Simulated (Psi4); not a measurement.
# SiF4 (silicon tetrafluoride), step by step, part 3 of 3

Psi4 1.11. The steps go on from the part before.

## 5. The doublet anion: a structure relaxation at UMP2/def2-SVPD (density fitting, density fitting for correlation) (run 8)

File calc.dat:

```
memory 1600 mb

molecule m {
  -1 2
  F
  Si 1 1.601597
  F 2 1.601597 1 109.47109
  F 2 1.601597 1 109.47129 3 -120.00007
  F 2 1.601597 4 109.47106 1 120.00001
  symmetry c1
}

set globals {
  reference uhf
  geom_maxiter 50
  num_frozen_docc 9
}

energy_value, wavefunction = opt("mp2/def2-SVPD", return_wfn=True)
```

The run is started by

```bash
$ psi4 -n 1 calc.dat calc.out
```

calc.out:

```text
Psi4 1.11 release

gradient() will perform analytic gradient computation.
    For method 'MP2', SCF Algorithm Type (re)set to DISK_DF.

   => Loading Basis Set <=

    Name: DEF2-SVPD
    Role: ORBITAL
    Keyword: BASIS

         ---------------------------------------------------------
                                   SCF
                              UHF Reference
                        1 Threads,   1525 MiB Core
         ---------------------------------------------------------

  ==> Geometry <==

    Molecular point group: c1
    Full point group: C1

    Geometry (in Angstrom), charge = -1, multiplicity = 2:

       Center              X                  Y                   Z               Mass
    ------------   -----------------  -----------------  -----------------  -----------------
         F           -0.000000067947    -0.000000178671    -1.601596964029    18.998403162730
         SI          -0.000000067947    -0.000000178671     0.000000035971    27.976926534650
         F           -0.000000067947    -1.510001528452     0.533862259833    18.998403162730
         F           -1.307697060326     0.755001162104     0.533867530729    18.998403162730
         F            1.307697296279     0.755000808128     0.533867120496    18.998403162730

  Running in c1 symmetry.

  Rotational constants: A =      0.12972  B =      0.12972  C =      0.12972 [cm^-1]
  Rotational constants: A =   3888.88998  B =   3888.87984  C =   3888.87910 [MHz]
  Nuclear repulsion =  264.857722236210975

  Charge       = -1
  Multiplicity = 2
  Electrons    = 51
  Nalpha       = 26
  Nbeta        = 25

  ==> Algorithm <==

  SCF Algorithm Type is DISK_DF.
  DIIS enabled.
  MOM disabled.
  Fractional occupation disabled.
  Guess Type is SAD.
  Energy threshold   = 1.00e-10
  Density threshold  = 1.00e-10
  Integral threshold = 1.00e-12

  ==> Primary Basis <==

  Basis Set: DEF2-SVPD
    Blend: DEF2-SVPD
    Number of shells: 46
    Number of basis functions: 116
    Number of Cartesian functions: 126
    Spherical Harmonics?: true
    Max angular momentum: 2

   => Loading Basis Set <=

    Name: (DEF2-SVPD AUX)
    Role: JKFIT
    Keyword: DF_BASIS_SCF

  ==> Integral Setup <==

  ==> DiskDFJK: Density-Fitted J/K Matrices <==

    J tasked:                  Yes
    K tasked:                  Yes
    wK tasked:                  No
    Integrals threads:           1
    Memory [MiB]:             1144
    Algorithm:                Core
    Integral Cache:           SAVE
    Schwarz Cutoff:          1E-12
    Fitting Condition:       1E-10

   => Auxiliary Basis Set <=

  Basis Set: (DEF2-SVPD AUX)
    Blend: DEF2-UNIVERSAL-JKFIT
    Number of shells: 138
    Number of basis functions: 436
    Number of Cartesian functions: 527
    Spherical Harmonics?: true
    Max angular momentum: 4

  Minimum eigenvalue in the overlap matrix is 4.6826892184E-04.
  Reciprocal condition number of the overlap matrix is 6.4310865523E-05.
    Using symmetric orthogonalization.

  ==> Pre-Iterations <==

  SCF Guess: Superposition of Atomic Densities via on-the-fly atomic UHF (no occupation information).

   -------------------------
    Irrep   Nso     Nmo
   -------------------------
     A        116     116
   -------------------------
    Total     116     116
   -------------------------

  ==> Iterations <==

                           Total Energy        Delta E     RMS |[F,P]|

   @DF-UHF iter SAD:  -685.45180080485579   -6.85452e+02   0.00000e+00
   @DF-UHF iter   1:  -686.34935186639404   -8.97551e-01   5.04166e-03 ADIIS/DIIS
   @DF-UHF iter   2:  -686.43872852815070   -8.93767e-02   3.37987e-03 ADIIS/DIIS
   @DF-UHF iter   3:  -686.48660012974312   -4.78716e-02   3.36955e-04 ADIIS/DIIS
   @DF-UHF iter   4:  -686.49112579293649   -4.52566e-03   1.49903e-04 ADIIS/DIIS
   @DF-UHF iter   5:  -686.49235421780043   -1.22842e-03   4.60077e-05 DIIS
   @DF-UHF iter   6:  -686.49242870904254   -7.44912e-05   1.03963e-05 DIIS
   @DF-UHF iter   7:  -686.49242995640498   -1.24736e-06   3.94907e-06 DIIS
   @DF-UHF iter   8:  -686.49243023646272   -2.80058e-07   9.24350e-07 DIIS
   @DF-UHF iter   9:  -686.49243025282090   -1.63582e-08   2.28365e-07 DIIS
   @DF-UHF iter  10:  -686.49243025373153   -9.10632e-10   7.19286e-08 DIIS
   @DF-UHF iter  11:  -686.49243025382998   -9.84528e-11   2.07346e-08 DIIS
   @DF-UHF iter  12:  -686.49243025383873   -8.75389e-12   5.59935e-09 DIIS
   @DF-UHF iter  13:  -686.49243025383851    2.27374e-13   1.20795e-09 DIIS
   @DF-UHF iter  14:  -686.49243025383930   -7.95808e-13   5.17479e-10 DIIS
   @DF-UHF iter  15:  -686.49243025383817    1.13687e-12   1.17692e-10 DIIS
   @DF-UHF iter  16:  -686.49243025383885   -6.82121e-13   4.55572e-11 DIIS
  Energy and wave function converged.

  ==> Post-Iterations <==

   @Spin Contamination Metric:   8.194307900E-04
   @S^2 Expected:                7.500000000E-01
   @S^2 Observed:                7.508194308E-01
   @S   Expected:                5.000000000E-01
   @S   Observed:                5.000000000E-01

    Orbital Energies [Eh]
    ---------------------

    Alpha Occupied:

       1A    -68.796219     2A    -26.164692     3A    -26.164655
       4A    -26.164655     5A    -26.164655     6A     -6.137145
       7A     -4.250341     8A     -4.250341     9A     -4.250341
[... 5 lines of this table left out ...]
      25A     -0.502730    26A      0.062869

    Alpha Virtual:

      27A      0.273819    28A      0.273819    29A      0.273819
      30A      0.321621    31A      0.321621    32A      0.321621
      33A      0.370777    34A      0.383366    35A      0.383367
[... 26 lines of this table left out ...]
     114A      4.205086   115A      4.205086   116A      4.205087
[... 31 lines left out ...]
    One-Electron Energy =               -1493.1979370956687490
[... 79 lines left out ...]
  E_CONVERGENCE                 => 1e-08           !
[... 91 lines left out ...]
	Warning: cc_lambda option is changed to TRUE
[... 126 lines left out ...]
	                                 ==> Convergence Check <==
[... 115 lines left out ...]
   @DF-UHF iter   2:  -686.48932820267578   -1.44239e-04   4.99971e-05 DIIS
[... 6 lines left out ...]
   @DF-UHF iter   9:  -686.48934722563456   -2.01226e-11   1.19423e-08 DIIS
[... 9 lines left out ...]
   @S^2 Expected:                7.500000000E-01
[... 16 lines left out ...]
    One-Electron Energy =               -1485.4565937547668000
[... 79 lines left out ...]
  E_CONVERGENCE                 => 1e-08           !
[... 91 lines left out ...]
	Warning: cc_lambda option is changed to TRUE
[... 126 lines left out ...]
	                                 ==> Convergence Check <==
[... 84 lines left out ...]
   @DF-UHF iter   2:  -686.48444257161566   -1.38430e-04   5.04254e-05 DIIS
[... 6 lines left out ...]
   @DF-UHF iter   9:  -686.48447084616600   -3.55840e-11   1.05128e-08 DIIS
[... 9 lines left out ...]
   @S^2 Expected:                7.500000000E-01
[... 16 lines left out ...]
    One-Electron Energy =               -1478.5082435408398851
[... 79 lines left out ...]
  E_CONVERGENCE                 => 1e-08           !
[... 91 lines left out ...]
	Warning: cc_lambda option is changed to TRUE
[... 126 lines left out ...]
	                                 ==> Convergence Check <==
[... 84 lines left out ...]
   @DF-UHF iter   2:  -686.48227187427051   -2.20723e-05   1.99401e-05 DIIS
[... 6 lines left out ...]
   @DF-UHF iter   9:  -686.48227825470292   -6.93490e-12   4.33106e-09 DIIS
[... 9 lines left out ...]
   @S^2 Observed:                7.513577152E-01
[... 16 lines left out ...]
    Two-Electron Energy =                 533.5530942998018418
[... 95 lines left out ...]
  LS_THC_WEIGHTS_TOLERANCE      => (empty)
[... 75 lines left out ...]
	For this residual convergence, default PCG convergence is:     1.00e-07
[... 127 lines left out ...]
	Measures of convergence in internal coordinates in au.
[... 83 lines left out ...]
   @DF-UHF iter   3:  -686.48125524308443   -8.74985e-07   4.11068e-06 DIIS
[... 6 lines left out ...]
   @DF-UHF iter  10:  -686.48125591845735    1.13687e-13   5.72921e-10 DIIS
[... 9 lines left out ...]
   @S   Expected:                5.000000000E-01
[... 16 lines left out ...]
    Total Energy =                       -686.4812559184572365
[... 96 lines left out ...]
  MAX_MOGRAD_CONVERGENCE        => (empty)
[... 74 lines left out ...]
	For this energy convergence, default residual convergence is:     3.16e-07
[... 131 lines left out ...]
	   Step    Total Energy     Delta E     Max Force     RMS Force      Max Disp      RMS Disp
[... 79 lines left out ...]
   @DF-UHF iter   4:  -686.48076700418835   -1.04047e-07   1.16928e-06 DIIS
[... 6 lines left out ...]
   @DF-UHF iter  11:  -686.48076706866300    1.13687e-13   9.62916e-11 DIIS
[... 10 lines left out ...]
    Final Occupation by Irrep:
[... 38 lines left out ...]
 Dipole Y            :          0.0000043           -0.0000006            0.0000038
[... 104 lines left out ...]
  PCG_CONVERGENCE               => (empty)
[... 75 lines left out ...]
	DF-SOS-MP2 Total Energy (a.u.)     :  -687.32461260126638
[... 171 lines left out ...]
                           Total Energy        Delta E     RMS |[F,P]|
[... 7 lines left out ...]
   @DF-UHF iter   6:  -686.48046968991025   -4.56305e-09   7.33763e-08 DIIS
[... 9 lines left out ...]
   @Spin Contamination Metric:   1.471897989E-03
[... 53 lines left out ...]
    Nuclear Repulsion Energy =            254.9270716344052801
[... 70 lines left out ...]
  DIE_IF_NOT_CONVERGED          => (empty)
[... 85 lines left out ...]
  R_CONVERGENCE                 => (empty)
[... 15 lines left out ...]
	Warning: cc_lambda option is changed to TRUE
	For this residual convergence, default PCG convergence is:     1.00e-07
	For this energy convergence, default residual convergence is:     3.16e-07

 ==============================================================================
 ==============================================================================
 ==============================================================================

                       DF-MP2

 ==============================================================================
 ==============================================================================
 ==============================================================================

	MO spaces...

	 FC   AOCC   BOCC  AVIR   BVIR   FV
	------------------------------------------
	  9    17    16    90     91     0
	Reading DF integrals from disk ...
	Number of basis functions in the DF-HF basis: 436
	Number of basis functions in the DF-CC basis: 334

	Minimum required memory for amplitudes:     53.58 MB

	Computing DF-MP2 energy using SCF MOs (Canonical DF-MP2)...
	=======================================================================
	Nuclear Repulsion Energy (a.u.)    :   254.92707163440528
	DF-HF Energy (a.u.)                :  -686.48046969014786
	REF Energy (a.u.)                  :  -686.48046969014786
	Alpha-Alpha Contribution (a.u.)    :    -0.13575562069701
	Alpha-Beta Contribution (a.u.)     :    -0.64930712134585
	Beta-Beta Contribution (a.u.)      :    -0.12367467796439
	Scaled_SS Correlation Energy (a.u.):    -0.08647676622047
	Scaled_OS Correlation Energy (a.u.):    -0.77916854561502
	DF-SCS-MP2 Total Energy (a.u.)     :  -687.34611500198332
	DF-SOS-MP2 Total Energy (a.u.)     :  -687.32456894789743
	DF-SCS(N)-MP2 Total Energy (a.u.)  :  -686.93706701579197
	DF-MP2 Correlation Energy (a.u.)   :    -0.90873742000725
	DF-MP2 Total Energy (a.u.)         :  -687.38920711015510
	=======================================================================

	Computing unrelaxed response density matrices...

	Forming independent-pairs...
	Number of alpha independent-pairs:2340
	Number of beta independent-pairs :2275
	Computing the generalized Fock matrix (GFM)...
	Computing the orbital gradient...
	Forming effective orbital gradient...
	Solving orbital Z-vector equations...

	            PCG Solver
	   ------------------------------
	Iter     RMS Z Vector        RMS Residual
	----    ---------------    ---------------
	  1         5.34e-04         6.59e-04
	  2         8.14e-04         2.72e-04
	  3         4.32e-04         1.09e-04
[... 5 lines of this table left out ...]
	  9         6.62e-08         5.44e-08

	Computing the relaxed PDMs and GFM...

	total time  =          2 seconds =       0.03 minutes

	Forming Gamma^tilde...
	Backtransforming OPDM, TPDM, and GFM to the AO basis...

	total time  =          1 seconds =       0.02 minutes
    Molecular point group: c1
    Full point group: C1

    Geometry (in Bohr), charge = -1, multiplicity = 2:

       Center              X                  Y                   Z
    ------------   -----------------  -----------------  -----------------
         F           -0.000000370228    -0.000000973179    -3.144479489093
         SI          -0.000000370228    -0.000000973179     0.000000195983
         F           -0.000000370228    -2.964644336267     1.048161959609
         F           -2.567455452300     1.482324586951     1.048159488269
         F            2.567456737954     1.482322155591     1.048157752613

  -Total gradient:
     Atom            X                  Y                   Z
    ------   -----------------  -----------------  -----------------
       1       -0.000000017120    -0.000000048428     0.000112131428
       2        0.000000036873     0.000000096931    -0.000000019520
       3       -0.000000017227     0.000105735501    -0.000037393573
       4        0.000091537698    -0.000052901283    -0.000037365667
       5       -0.000091540225    -0.000052882720    -0.000037352671

    			-----------------------------------------

    			 OPTKING 3.0: for geometry optimizations

    			        with contributions from

    			-----------------------------------------

	                            ===> Fragment 1 <==

	 Z (Atomic Numbers)          Masses                          Geom
	       9.000000            18.998403         -0.00000037 -0.00000097 -3.14447949
	      14.000000            27.976927         -0.00000037 -0.00000097  0.00000020
	       9.000000            18.998403         -0.00000037 -2.96464434  1.04816196
	       9.000000            18.998403         -2.56745545  1.48232459  1.04815949
	       9.000000            18.998403          2.56745674  1.48232216  1.04815775

	 - Coordinate -           - BOHR/RAD -       - ANG/DEG -
	 R(1,2)           =         3.144480           1.663987
	 R(2,3)           =         3.144480           1.663987
	 R(2,4)           =         3.144480           1.663987
[... 18 lines of this table left out ...]
	 O(5,2,3,4)       =        -0.955317         -54.735615

	        --- Internal Coordinate Step in ANG or DEG, aJ/ANG or AJ/DEG ---
	-------------------------------------------------------------------------------
	           Coordinate      Previous         Force          Change          New
	           ----------      --------        ------          ------        ------
	               R(1,2)       1.66399        0.00092        0.00048       1.66447
	               R(2,3)       1.66399        0.00092        0.00048       1.66447
	               R(2,4)       1.66399        0.00092        0.00048       1.66447
[... 18 lines of this table left out ...]
	           O(5,2,3,4)     -54.73562        0.00000       -0.00000     -54.73562
	-------------------------------------------------------------------------------

	                                 ==> Convergence Check <==

	Measures of convergence in internal coordinates in au.

	Criteria marked as inactive (o), active & met (*), and active & unmet ( ).

	----------------------------------------------------------------------------------------------
	   Step    Total Energy     Delta E     Max Force     RMS Force      Max Disp      RMS Disp
	----------------------------------------------------------------------------------------------
	  Convergence Criteria     1.00e-06 *    3.00e-04 *             o    1.20e-03 *             o
	----------------------------------------------------------------------------------------------
	     7    -687.38920711   -1.77e-06      1.12e-04 *    4.78e-05 o    9.16e-04 *    3.91e-04 o  ~
	----------------------------------------------------------------------------------------------

Next Geometry in Ang
	Fragment 1 (Ang)

	    F  -0.0000001395  -0.0000003280  -1.6644715889
	   Si  -0.0000002567  -0.0000006748   0.0000001359
	    F  -0.0000001383  -1.5692793900   0.5548251184
	    F  -1.3590346424   0.7846410103   0.5548236358
	    F   1.3590352695   0.7846396259   0.5548226497

    Final optimized geometry and variables:
    Molecular point group: c1
    Full point group: C1

    Geometry (in Angstrom), charge = -1, multiplicity = 2:

    F
    SI            1    1.663987
    F             2    1.663987      1  109.471256
    F             2    1.663987      1  109.471209      3 -120.000078
    F             2    1.663987      4  109.471170      1  119.999907

    Psi4 run time: 0:00:39.60

[set-up sections that repeat, and orbital energies of the middle runs, are left out above]
```

The script printed:

```text
Optimizer: Optimization complete!
```

Wall time 41 s (1 thread of Intel Xeon 6975P-C (Granite Rapids), shared host); peak memory 0.72 GiB.

Step by step:

| step | energy from the first frame kept (eV) | largest force (eV/Å) |
| --- | --- | --- |
| 0 | 0.0000 | 1.2158 |
| 1 | -0.0864 | 0.5902 |
| 2 | -0.1205 | 0.1866 |
| 3 | -0.1250 | 0.0776 |
| 4 | -0.1258 | 0.0354 |
| 5 | -0.1260 | 0.0167 |
| 6 | -0.1261 | 0.0058 |

After the run. Bond lengths: F1–Si2 1.664 Å, Si2–F3 1.664 Å, Si2–F4 1.664 Å, Si2–F5 1.664 Å. Angles: F1–Si2–F3 109.5°, F1–Si2–F4 109.5°, F1–Si2–F5 109.5°, F3–Si2–F4 109.5°, F3–Si2–F5 109.5°, F4–Si2–F5 109.5°.

## 6. All runs side by side

| run | level | task | iteration cap | partner | energy (Eh) | wall time |
| --- | --- | --- | --- | --- | --- | --- |
| 1 | MP2/def2-SVPD (density fitting, density fitting for correlation) | optimise | – | base | -687.429863 | 10 s |
| 2 | UMP2/def2-SVPD (density fitting, density fitting for correlation) | energy | – | cation | -686.803703 | 3.6 s |
| 3 | UMP2/def2-SVPD (density fitting, density fitting for correlation) | optimise | – | cation | not converged | 2.1 min |
| 4 | UMP2/def2-SVPD (density fitting) | optimise | 100 | cation | not converged | 43 s |
| 5 | UMP2/def2-SVPD (density fitting) | optimise | 150 | cation | not converged | 11 s |
| 6 | UMP2/def2-SVPD (density fitting, density fitting for correlation) | optimise | 150 | cation | not converged | 32 s |
| 7 | UMP2/def2-SVPD (density fitting, density fitting for correlation) | energy | – | anion | -687.384575 | 2.1 s |
| 8 | UMP2/def2-SVPD (density fitting, density fitting for correlation) | optimise | – | anion | -687.389207 | 41 s |

## 7. Results

This closing draws on all 3 parts.

```
                                                                        quantity          value
                                   doublet anion, run 8: total energy at the end  -687.38921 Eh
doublet anion, run 8: HOMO energy (Hartree–Fock orbitals) (highest over α and β)        1.36 eV
 doublet anion, run 8: LUMO energy (Hartree–Fock orbitals) (lowest over α and β)        6.01 eV
               doublet anion, run 8: correlation energy (9 core orbitals frozen)     -908.7 mEh
                         doublet anion, run 8: ⟨S²⟩ of the reference determinant          0.751
          adiabatic electron affinity (to the doublet anion, no zero-point term)      -1.106 eV
```

**Reading.** The adiabatic electron affinity (to the doublet anion, no zero-point term) is −1.11 eV (−107 kJ/mol). A negative value puts this state of the anion above the relaxed parent: the electron is not bound at this level, and such a value depends on the basis. In runs 7, 8 the HOMO lies above zero, so the outermost electron may be held by the basis alone. All runs together took 4.5 min, the longest 2.1 min. 4 of the 8 runs did not end normally.
